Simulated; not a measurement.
# NiRu2: a trial structure relaxed, part 2 of 3

Where does NiRu2 go from the start given, cubic Laves (C15) type (Fd-3m, No. 227)?

DFT r2SCAN, scalar-relativistic, plane waves, PAW. The steps go on from the part before.

### 3 A loose first relaxation

input.yaml

```yaml
crystal:
  lattice:
    - [0.0, 3.3011051372, 3.3011051372]
    - [3.3011051372, 0.0, 3.3011051372]
    - [3.3011051372, 3.3011051372, 0.0]
  atoms:
    - { symbol: Ni, position: [0.0, 0.0, 0.0], spin: 0.84 }
    - { symbol: Ni, position: [0.25, 0.25, 0.25], spin: 0.84 }
    - { symbol: Ru, position: [0.625, 0.625, 0.625], spin: 0.74 }
    - { symbol: Ru, position: [0.125, 0.625, 0.625], spin: 0.74 }
    - { symbol: Ru, position: [0.625, 0.625, 0.125], spin: 0.74 }
    - { symbol: Ru, position: [0.625, 0.125, 0.625], spin: 0.74 }
basis:
  ecutwfc: 500
kpoints:
  mp_grid: { grid: [4, 4, 4] }
hamiltonian:
  xc: r2scan
scf:
  occupations: { method: gaussian, width: 0.1 }
  lower_state_search: "off"
output:
  forces: true
  stress: true
  eigenvalues: true
  populations: true
magnetization:
  spin_polarized: true
relax:
  adjacent_minimum: "off"
  f_tol: 0.04
  max_steps: 70
  cell: { stress_tol: 0.4 }
```

On the command line:

```
dft run input.yaml --threads 1 --pin off --max-ram 2560MiB --backend cpu --events-out ev --progress --plain --runs-dir out
```

What it wrote:

```text
Warning: RAYON_NUM_THREADS=1 ignored (pool sized by the plan → 1); use --threads N
Engine: dft, x86_64-unknown-linux-gnu
Pseudopotentials: kind: paw
Pseudopotential: Ni, paw, valence charge 18, recommended cutoff 500 eV (meta_gga), Ni.paw
Pseudopotential: Ru, paw, valence charge 16, recommended cutoff 500 eV (meta_gga), Ru.paw
Functional definition: r2SCAN
  parameter k0 = 0.174
  parameter k1 = 0.065
  parameter a1 = 4.9479
  exchange = r2scan_x(k0 = k0, k1 = k1, a1 = a1)
  correlation = r2scan_c
Crystal: 6 atoms, lattice volume = 71.946 Å³
Basis set: ecut = 500 eV, 1837 PW (Γ), exchange–correlation on 144×144×144 points (64 copies of the dense FFT grid, shifted against one another)
Bands: 63, of which v1, the nominal top of the filled ones, is band 50 counted from 1 (49 counted from 0)
Symmetry: 48 space group operations
Space group: Fd-3m (ITA 227), of the structure as read, at distance tolerance 4.2e-5 Å
Magnetic group: BNS 227.128 (UNI 1630), of the structure as read, at distance tolerance 4.2e-5 Å
k-points: 8 of 64
Non-local potential: Ni, projectors of the file, l = 0: 3, l = 1: 2, l = 2: 3, l = 3: 1
Non-local potential: Ru, projectors of the file, l = 0: 3, l = 1: 2, l = 2: 2, l = 3: 1
PAW form: soft (Blöchl's): semilocal exchange-correlation on the pseudo side does not see the compensation charge
PAW frozen core: Ni, regenerated for the run's functional (the file was generated under x = pbe(κ = 0.804, μ = 0.2195149727645171), c = pbe(β = 0.06672455060314922))
PAW frozen core: Ru, regenerated for the run's functional (the file was generated under x = pbe(κ = 0.804, μ = 0.2195149727645171), c = pbe(β = 0.06672455060314922))
PAW one-centre angular grid: Ni, 590 points (default); XC on 160 Gauss nodes
PAW one-centre angular grid: Ru, 590 points (default); XC on 160 Gauss nodes
Initial density: superposition of atomic densities (chi_scale 0.1, normalization cell)
Starting moments: Σ|m| = 4.64 μB on 6 of 6 sites
Initial wavefunctions: pseudopotential atomic-orbital guess
Functional: x = r2scan, c = r2scan; τ floored in thin density (d = 2e-4 eV/Å³)
SCF iter   1: F=-35205.320907 eV  HF=-35251.788869 eV  |F-HF|=4.65e1  |Δ(HF+E_count)|=         —  Δρ=1.67e-1 (↑1.09e-1 ↓1.67e-1)  dr2=5.20e1  dr2_τ=2.46e-1  dr2_m=2.16e0  M=1.454 μB ∫|m|=1.555 μB  β_m=0.30  ethr=3.10e-3  ⟨swp⟩=5.5  Hψ=3433  notcnv=0  defer=2
preconditioner: auto → Resta (q_TF=auto, 2.882 Å⁻¹)  ε∞=14.4  [insulator: Δε(μ)=0.129 eV  Ē_g=8.622 eV  σ=0.100 eV  W_gap=0.64  n_scr=26 (ndim 8)  ℏωp=31.6 eV  f_vac=0.000  D(μ)=2.55/eV (n_scr^D=14)  ε∞_Penn≈14.4]
spin=Collinear: Resta preconditioning applied to the charge; magnetization (m = ρ↑ − ρ↓) channel mixes plain (no charge-response kernel on spin).
SCF iter   2: F=-35227.916009 eV  HF=-35248.191709 eV  |F-HF|=2.03e1  |Δ(HF+E_count)|=    3.60e0  Δρ=1.30e-1 (↑7.23e-2 ↓1.30e-1)  dr2=1.98e1  dr2_τ=2.48e-1  dr2_m=7.05e-1  M=3.673 μB ∫|m|=3.716 μB  β_m=0.30  ethr=3.10e-3  ⟨swp⟩=3.5  Hψ=2285  notcnv=0  defer=87  κ⁻¹=1.0e0(r=1)
preconditioner: auto → Kerker (q_TF=auto, 2.882 Å⁻¹)  [metal: Δε(μ)=0.042 eV  Ē_g=7.969 eV  σ=0.100 eV  W_gap=0.23  n_scr=26 (ndim 8)  ℏωp=31.6 eV  f_vac=0.000  D(μ)=9.14/eV (n_scr^D=136)]
spin=Collinear: Kerker preconditioning applied to the charge; magnetization (m = ρ↑ − ρ↓) channel mixes plain (no charge-response kernel on spin).
SCF iter   3: F=-35239.726448 eV  HF=-35247.142878 eV  |F-HF|=7.42e0  |Δ(HF+E_count)|=    1.05e0  Δρ=6.67e-2 (↑4.15e-2 ↓6.67e-2)  dr2=8.88e0  dr2_τ=8.96e-2  dr2_m=3.57e-1  M=2.500 μB ∫|m|=2.613 μB  β_m=0.30  ethr=3.10e-3  ⟨swp⟩=2.9  Hψ=2235  notcnv=0  defer=67  κ⁻¹=2.6e-3(r=2)
SCF iter   4: F=-35242.595995 eV  HF=-35246.828341 eV  |F-HF|=4.23e0  |Δ(HF+E_count)|=   3.15e-1  Δρ=6.50e-2 (↑2.60e-2 ↓6.50e-2)  dr2=4.82e0  dr2_τ=7.88e-2  dr2_m=3.59e-1  M=3.740 μB ∫|m|=3.835 μB  β_m=1.00  ethr=3.10e-3  ⟨swp⟩=2.8  Hψ=1705  notcnv=0  defer=81  κ⁻¹=1.3e-4(r=3)
SCF iter   5: F=-35246.805161 eV  HF=-35246.570994 eV  |F-HF|=2.34e-1  |Δ(HF+E_count)|=   2.57e-1  Δρ=1.32e-2 (↑9.78e-3 ↓1.32e-2)  dr2=3.61e-2  dr2_τ=9.29e-3  dr2_m=7.09e-2  M=3.811 μB ∫|m|=4.004 μB  β_m=0.30  ethr=3.10e-3  ⟨swp⟩=2.0  Hψ=1340  notcnv=0  defer=74  κ⁻¹=1.4e-5(r=4)
SCF iter   6: F=-35246.809546 eV  HF=-35246.725900 eV  |F-HF|=8.36e-2  |Δ(HF+E_count)|=   1.55e-1  Δρ=1.04e-2 (↑6.19e-3 ↓1.04e-2)  dr2=2.97e-2  dr2_τ=5.22e-4  dr2_m=3.61e-2  M=3.934 μB ∫|m|=4.142 μB  β_m=0.30  ethr=3.61e-5  ⟨swp⟩=2.0  Hψ=1943  notcnv=0  defer=74  κ⁻¹=1.9e-6(r=5)
SCF iter   7: F=-35246.807085 eV  HF=-35246.787516 eV  |F-HF|=1.96e-2  |Δ(HF+E_count)|=   6.16e-2  Δρ=7.32e-3 (↑7.32e-3 ↓6.84e-3)  dr2=5.27e-2  dr2_τ=4.90e-4  dr2_m=2.06e-2  M=4.077 μB ∫|m|=4.304 μB  β_m=0.30  ethr=2.97e-5  ⟨swp⟩=2.0  Hψ=1871  notcnv=0  defer=74  κ⁻¹=2.8e-7(r=6)
SCF iter   8: F=-35246.841278 eV  HF=-35246.822659 eV  |F-HF|=1.86e-2  |Δ(HF+E_count)|=   3.51e-2  Δρ=5.79e-3 (↑5.79e-3 ↓5.76e-3)  dr2=2.25e-2  dr2_τ=2.57e-4  dr2_m=1.68e-2  M=4.136 μB ∫|m|=4.385 μB  β_m=1.20  ethr=2.97e-5  ⟨swp⟩=1.4  Hψ=1007  notcnv=0  defer=74
Mixer restart at iter 8: flushing history
spin-set hold released at iteration 8 (site moments contracting): the magnetisation degrees of freedom join the quasi-Newton model from the next iteration; the mixer history was flushed
SCF iter   9: F=-35246.846313 eV  HF=-35246.840645 eV  |F-HF|=5.67e-3  |Δ(HF+E_count)|=   1.80e-2  Δρ=5.91e-3 (↑1.85e-3 ↓5.91e-3)  dr2=2.86e-2  dr2_τ=6.02e-4  dr2_m=4.32e-3  M=4.220 μB ∫|m|=4.524 μB  β_m=1.20  ethr=2.25e-5  ⟨swp⟩=2.5  Hψ=1747  notcnv=0  defer=74  κ⁻¹=1.0e0(r=1)
SCF iter  10: F=-35246.873097 eV  HF=-35246.852679 eV  |F-HF|=2.04e-2  |Δ(HF+E_count)|=   1.20e-2  Δρ=1.15e-3 (↑1.15e-3 ↓1.12e-3)  dr2=3.02e-4  dr2_τ=1.39e-4  dr2_m=6.86e-4  M=4.251 μB ∫|m|=4.569 μB  β_m=1.20  ethr=2.25e-5  ⟨swp⟩=1.4  Hψ=1209  notcnv=0  defer=74  κ⁻¹=2.4e-2(r=2)
SCF iter  11: F=-35246.875018 eV  HF=-35246.863262 eV  |F-HF|=1.18e-2  |Δ(HF+E_count)|=   1.06e-2  Δρ=7.70e-4 (↑7.70e-4 ↓5.92e-4)  dr2=1.90e-4  dr2_τ=1.26e-5  dr2_m=2.07e-4  M=4.298 μB ∫|m|=4.640 μB  β_m=1.20  ethr=3.02e-7  ⟨swp⟩=2.8  Hψ=1896  notcnv=0  defer=74  κ⁻¹=9.6e-4(r=3)
SCF iter  12: F=-35246.876198 eV  HF=-35246.871686 eV  |F-HF|=4.51e-3  |Δ(HF+E_count)|=   8.42e-3  Δρ=5.10e-4 (↑4.85e-4 ↓5.10e-4)  dr2=1.34e-4  dr2_τ=2.80e-6  dr2_m=1.08e-4  M=4.349 μB ∫|m|=4.706 μB  β_m=1.20  ethr=1.90e-7  ⟨swp⟩=2.4  Hψ=1817  notcnv=0  defer=74  κ⁻¹=1.9e-4(r=4)
SCF iter  13: F=-35246.876891 eV  HF=-35246.876517 eV  |F-HF|=3.74e-4  |Δ(HF+E_count)|=   4.83e-3  Δρ=5.24e-4 (↑2.42e-4 ↓5.24e-4)  dr2=2.35e-4  dr2_τ=9.40e-7  dr2_m=5.30e-5  M=4.417 μB ∫|m|=4.789 μB  β_m=1.20  ethr=1.34e-7  ⟨swp⟩=3.1  Hψ=2021  notcnv=0  defer=74  κ⁻¹=2.8e-5(r=5)
SCF iter  14: F=-35246.877025 eV  HF=-35246.876899 eV  |F-HF|=1.26e-4  |Δ(HF+E_count)|=   3.82e-4  Δρ=4.17e-4 (↑1.55e-4 ↓4.17e-4)  dr2=1.85e-4  dr2_τ=5.95e-7  dr2_m=2.35e-5  M=4.436 μB ∫|m|=4.812 μB  β_m=1.20  ethr=1.34e-7  ⟨swp⟩=2.0  Hψ=1773  notcnv=0  defer=74  κ⁻¹=2.2e-5(r=6)
SCF iter  15: F=-35246.877162 eV  HF=-35246.877013 eV  |F-HF|=1.48e-4  |Δ(HF+E_count)|=   1.15e-4  Δρ=1.01e-4 (↑8.21e-5 ↓1.01e-4)  dr2=1.23e-5  dr2_τ=7.85e-8  dr2_m=2.67e-6  M=4.430 μB ∫|m|=4.805 μB  β_m=1.20  ethr=1.34e-7  ⟨swp⟩=2.2  Hψ=1578  notcnv=0  defer=74  κ⁻¹=6.2e-6(r=7)
SCF iter  16: F=-35246.877187 eV  HF=-35246.877153 eV  |F-HF|=3.40e-5  |Δ(HF+E_count)|=   1.40e-4  Δρ=1.13e-4 (↑6.27e-5 ↓1.13e-4)  dr2=1.06e-5  dr2_τ=3.25e-8  dr2_m=3.40e-6  M=4.435 μB ∫|m|=4.812 μB  β_m=1.20  ethr=1.23e-8  ⟨swp⟩=2.0  Hψ=1720  notcnv=0  defer=74  κ⁻¹=3.5e-6(r=8)
SCF iter  17: F=-35246.877202 eV  HF=-35246.877197 eV  |F-HF|=5.31e-6  |Δ(HF+E_count)|=   4.37e-5  Δρ=5.18e-5 (↑3.67e-5 ↓5.18e-5)  dr2=3.71e-6  dr2_τ=1.67e-8  dr2_m=4.27e-7  M=4.442 μB ∫|m|=4.821 μB  β_m=1.20  ethr=1.06e-8  ⟨swp⟩=2.1  Hψ=1718  notcnv=0  defer=74  κ⁻¹=1.2e-5(r=8)
SCF iter  18: F=-35246.877202 eV  HF=-35246.877205 eV  |F-HF|=3.81e-6  |Δ(HF+E_count)|=   8.55e-6  Δρ=8.29e-5 (↑2.76e-5 ↓8.29e-5)  dr2=6.72e-6  dr2_τ=2.56e-8  dr2_m=6.51e-7  M=4.442 μB ∫|m|=4.820 μB  β_m=1.20  ethr=3.71e-9  ⟨swp⟩=2.3  Hψ=1756  notcnv=0  defer=74  κ⁻¹=1.1e-4(r=8)
SCF iter  19: F=-35246.877205 eV  HF=-35246.877206 eV  |F-HF|=5.75e-7  |Δ(HF+E_count)|=   5.20e-7  Δρ=4.19e-5 (↑1.87e-5 ↓4.19e-5)  dr2=1.43e-6  dr2_τ=1.08e-8  dr2_m=1.75e-7  M=4.443 μB ∫|m|=4.821 μB  β_m=1.20  ethr=3.71e-9  ⟨swp⟩=1.8  Hψ=1068  notcnv=0  defer=74  κ⁻¹=2.7e-5(r=8)
SCF iter  20: F=-35246.877206 eV  HF=-35246.877206 eV  |F-HF|=3.50e-7  |Δ(HF+E_count)|=   2.79e-7  Δρ=1.65e-5 (↑5.49e-6 ↓1.65e-5)  dr2=2.14e-7  dr2_τ=1.73e-9  dr2_m=3.10e-8  M=4.442 μB ∫|m|=4.820 μB  β_m=1.20  ethr=1.43e-9  ⟨swp⟩=2.0  Hψ=1500  notcnv=0  defer=74  κ⁻¹=7.1e-6(r=8)
SCF iter  21: F=-35246.877206 eV  HF=-35246.877206 eV  |F-HF|=4.24e-7  |Δ(HF+E_count)|=   4.37e-8  Δρ=3.59e-6 (↑3.49e-6 ↓3.59e-6)  dr2=5.48e-9  dr2_τ=4.20e-10  dr2_m=3.00e-9  M=4.441 μB ∫|m|=4.820 μB  β_m=1.20  ethr=1.00e-10  ⟨swp⟩=11.1  Hψ=4351  notcnv=0  κ⁻¹=7.4e-6(r=8)
SCF iter  22: F=-35246.877206 eV  HF=-35246.877206 eV  |F-HF|=1.34e-7  |Δ(HF+E_count)|=   3.17e-7  Δρ=3.86e-6 (↑2.28e-6 ↓3.86e-6)  dr2=1.30e-8  dr2_τ=1.87e-10  dr2_m=2.51e-9  M=4.442 μB ∫|m|=4.820 μB  ethr=5.48e-12  ⟨swp⟩=3.5  Hψ=2746  notcnv=0
SCF 1 converged in 22 iterations: F = -35246.877206 eV  dr2 = 1.30e-8
relax step   1: F+E_penalty+E_count = -35246.87720609 eV  Δ(F+E_penalty+E_count) = +0.000e0 eV  max|allowed force component| = 2.082e-17 eV/Å  Δτ_max = 0.0000 Å  P = +59.364 GPa  Ω = 71.946 Å³  (22 SCF iters, dr2 threshold 1.00e-7 eV, accepted)
[... 24 lines left out ...]
relax step   2: F+E_penalty+E_count = -35248.99627236 eV  Δ(F+E_penalty+E_count) = -2.119e0 eV  max|allowed force component| = 3.084e-17 eV/Å  Δτ_max = 0.0000 Å  P = +9.158 GPa  Ω = 82.990 Å³  energy of the carried Pulay correction = -1.128e-2 eV  (15 SCF iters, dr2 threshold 6.00e-7 eV, accepted)
[... 22 lines left out ...]
relax step   3: F+E_penalty+E_count = -35249.08987942 eV  Δ(F+E_penalty+E_count) = -9.361e-2 eV  max|allowed force component| = 1.561e-17 eV/Å  Δτ_max = 0.0000 Å  P = +4.010 GPa  Ω = 85.377 Å³  energy of the carried Pulay correction = -1.351e-2 eV  (16 SCF iters, dr2 threshold 6.00e-7 eV, accepted)
[... 19 lines left out ...]
relax step   4: F+E_penalty+E_count = -35249.10636642 eV  Δ(F+E_penalty+E_count) = -1.649e-2 eV  max|allowed force component| = 2.544e-17 eV/Å  Δτ_max = 0.0000 Å  P = -1.628 GPa  Ω = 87.860 Å³  energy of the carried Pulay correction = -1.576e-2 eV  (13 SCF iters, dr2 threshold 6.00e-7 eV, accepted)
[... 15 lines left out ...]
relax step   5: F+E_penalty+E_count = -35249.11066516 eV  Δ(F+E_penalty+E_count) = -4.299e-3 eV  max|allowed force component| = 1.388e-17 eV/Å  Δτ_max = 0.0000 Å  P = +0.041 GPa  Ω = 87.128 Å³  energy of the carried Pulay correction = -1.511e-2 eV  (10 SCF iters, dr2 threshold 6.00e-7 eV, accepted)
[... 19 lines left out ...]
relax step   6: F+E_penalty+E_count = -35249.13168641 eV  Δ(F+E_penalty+E_count) = -2.102e-2 eV  max|allowed force component| = 3.200e-17 eV/Å  Δτ_max = 0.0000 Å  P = +0.126 GPa  Ω = 87.128 Å³  stress off target by 1.26e-1 GPa  SCF on the basis re-selected at this cell (its energy is not comparable with the rows above)  (13 SCF iters)
basis re-selected at this cell: Δ(F+E_penalty+E_count) = -2.102e-2 eV, ΔP = +0.085 GPa vs the last step (what re-selecting the basis moved, of the pressure what is left beyond the Pulay correction that the steps carried, after the strain that the cell walked since its last selection, with what the two solves' SCF thresholds leave and, on support functions, any second-order correction that the steps lacked; it is no measure of the basis error at this ecutwfc). The dense FFT grid was sized anew with the basis: this SCF ran on 40×40×40 points, the steps before it on 36×36×36, so part of this shift can come from that change (see relax.cell in the input reference). This SCF's stress stands 1.26e-1 GPa from its target on what of the cell is left free (relax.cell.stress_tol is 4.00e-1 GPa) and its largest allowed force component is 3.20e-17 eV/Å (relax.f_tol is 4.00e-2 eV/Å): within both
SCF converged after 13 iterations
Stability not checked: this state was not tested for a lower state beside it, because the mixer in use, unlike msr1, does not test its closes by its own steps (another_mixer; see scf.mixing.algorithm and scf.lower_state_search)
Magnetization: 6.8619 μB (53.4309 up, 46.5691 down)
Absolute magnetization: 7.5784 μB (∫|ρ↑−ρ↓|, with the PAW one-centre terms)
Spin contamination: 0.1499 ħ² per cell (⟨S²⟩ above its minimum at these occupations)
Per-site moments (μB) at R_I (Å): [(1.0242977699710185, 1.203473793711657), (1.0242977699710194, 1.2034737937116569), (1.1788570054992715, 1.0263258997381182), (1.17885700549927, 1.0263258997381177), (1.178857005499272, 1.0263258997381177), (1.1788570054992713, 1.0263258997381177)]
Free energy (F): -35249.131686 eV
Harris-Foulkes:  -35249.131686 eV  (|F-HF|=1.52e-9)
Internal energy: -35249.096822 eV  (E = F + TS)
E sigma→0 (E₀):  -35249.114254 eV
Entropy (-TS):   -0.034865 eV (-5.811 meV/atom)
Fermi energy:    18.534754 eV
--- Per-component energies (eV) ---
  E_band       = -1160.564609
  E_kinetic    = 2620.958744
  E_local      = -13401.262564  (includes V_loc(G=0)·N_el)
  E_nonlocal   = 2673.909942
  E_hartree    = 5102.565822
  E_xc         = -888.728601
  E_vxc        = -1292.723799  (∫ρ·V_xc dr)
  E_paw        = -17218.058487  (= ΣΔE_a)
  E_vpaw       = -2058.518745  (= ΣTr[D̂ρ^β])
  E_aug_tail   = 0.000879  (compensation charges beyond the density's cutoff)
  E_vtau       = 91.939586  (kinetic-family band-sum trace: ∫τ·v_τ [+ j·A + Jᵃ·Aᵃ] dr)
  E_ewald      = -14136.638596
  E_core_change = -1.843960  (= ΣΔE_core)
  E_smearing   = -0.034865  (= −TS)
  E_closure    = 0.000000  (closes the sum)
  Σ components = -35249.131686   (vs F -35249.131686, Δ=0.00e0)
--- Forces (eV/Å), atoms counted from 1 ---
  atom   1  Ni     0.00000000     0.00000000     0.00000000
  atom   2  Ni    -0.00000000     0.00000000    -0.00000000
  atom   3  Ru     0.00000000    -0.00000000     0.00000000
  atom   4  Ru     0.00000000    -0.00000000     0.00000000
  atom   5  Ru     0.00000000    -0.00000000    -0.00000000
  atom   6  Ru     0.00000000    -0.00000000    -0.00000000
  max |Σ_I F_I| component: 9.25e-18 eV/Å
--- Stress (GPa, compression-positive) ---
        0.125612       0.000000       0.000000
        0.000000       0.125612       0.000000
        0.000000       0.000000       0.125612
  P = ⅓ Tr σ = 0.1256 GPa (1.256 kbar)
--- Band table (eV; the first three rows and the last of 16) ---
  k-point 0 ↑: bands = ["-89.0191", "-89.0181", "-57.1427", "-56.8378", "-56.8378", "-56.8378", "-47.9254", "-47.9254", "-47.9254", "-47.9201", "-47.9201", "-47.9201", "-27.5248", "-26.6910", "-26.6910", "-26.6910", "-26.4373", "-26.4373", "-25.8075", "-25.8075", "-25.8075", "-25.6013", "-25.6013", "-25.6013", "10.2390", "11.0357", "12.4695", "12.4695", "12.4695", "13.7748", "13.7748", "13.7748", "13.8925", "13.8925", "15.8021", "15.8021", "16.2187", "16.2187", "16.2187", "16.2332", "16.2332", "16.2332", "16.3533", "16.3533", "17.8716", "17.8716", "17.8716", "18.4070", "18.4070", "18.4070", "18.4736", "18.4736", "21.4036", "21.5848", "21.5848", "21.5848", "21.7081", "21.7081", "21.7081", "25.0703", "25.9585", "25.9585", "26.4561"]
[... 3 lines left out ...]
--- Relaxed structure (5 steps of the walk, 5 accepted, 1 SCFs on fresh bases) ---
  F+E_penalty+E_count = -35249.13168641 eV   max|allowed force component| = 3.200e-17 eV/Å   (the final SCF, on the basis selected at the relaxed cell)
  cell:  # Å, volume = 87.1283 Å³
    - [-5.095374333055802e-35, 3.5186521377561606, 3.5186521377561606]
    - [3.5186521377561606, -8.152595022616925e-34, 3.5186521377561606]
    - [3.5186521377561606, 3.5186521377561606, 8.6621324559225e-34]
  atoms:
    - { symbol: Ni, position: [-1.1054762954071715e-33, 8.048435657094655e-34, 1.2401135709146163e-33] }
    - { symbol: Ni, position: [0.24999999999999997, 0.24999999999999997, 0.24999999999999997] }
    - { symbol: Ru, position: [0.6249999999999999, 0.6249999999999999, 0.6249999999999999] }
    - { symbol: Ru, position: [0.125, 0.6249999999999999, 0.6249999999999998] }
    - { symbol: Ru, position: [0.6249999999999999, 0.6249999999999999, 0.125] }
    - { symbol: Ru, position: [0.6249999999999999, 0.125, 0.6249999999999998] }
--- Löwdin populations: 6 sites ---
  site symbol       q [e]    m [muB]
     0     Ni     17.4712     0.9634
     1     Ni     17.4712     0.9634
     2     Ru     16.0960     1.2896
     3     Ru     16.0960     1.2896
     4     Ru     16.0960     1.2896
     5     Ru     16.0960     1.2896
  spilling = 0.006737 (of n_electrons = 100.000000)
```

It took 58 s on 1 thread of Intel Xeon 6975P-C (Granite Rapids), shared host; peak memory 0.76 GiB.

Step by step:

| step | E - E(step 1) (eV/cell) | largest force component (eV/Å) | pressure (GPa) | volume (Å³) |
| --- | --- | --- | --- | --- |
| 1 | 0.0000 | 0.0000 | 59.36 | 71.95 |
| 2 | -2.1191 | 0.0000 | 9.16 | 82.99 |
| 3 | -2.2127 | 0.0000 | 4.01 | 85.38 |
| 4 | -2.2292 | 0.0000 | -1.63 | 87.86 |
| 5 | -2.2335 | 0.0000 | 0.04 | 87.13 |
| 6 | -2.2545 | 0.0000 | 0.13 | 87.13 |

Step 1 is the start. Step 6 repeats the geometry before it on a plane-wave basis chosen anew for that cell, so its energy need not be comparable with the rows above.

Lengths and angles in the start's conventional setting:

|  | before | after | change |
| --- | --- | --- | --- |
| a (Å) | 6.602 | 7.037 | +6.6 % |
| b (Å) | 6.602 | 7.037 | +6.6 % |
| c (Å) | 6.602 | 7.037 | +6.6 % |
| volume (Å³/atom) | 11.99 | 14.52 | +21.1 % |
| shortest distance (Å) | 2.334 | 2.488 | +6.6 % |
| space group (0.01 Å) | Fd-3m | Fd-3m | same |

Forces and stress were held to the start's 48 operations: a distortion of lower symmetry was not tested.

Per atom:

```
atom  moment in the atom's sphere (μB)  Löwdin electrons
 Ni1                              1.02             17.47
 Ni2                              1.02             17.47
 Ru3                              1.18             16.10
 Ru4                              1.18             16.10
 Ru5                              1.18             16.10
 Ru6                              1.18             16.10
```

The Löwdin counts miss 0.67 of the 100 electrons, which the atomic orbitals do not span, so they are no charges.

[end of part 2 of 3]
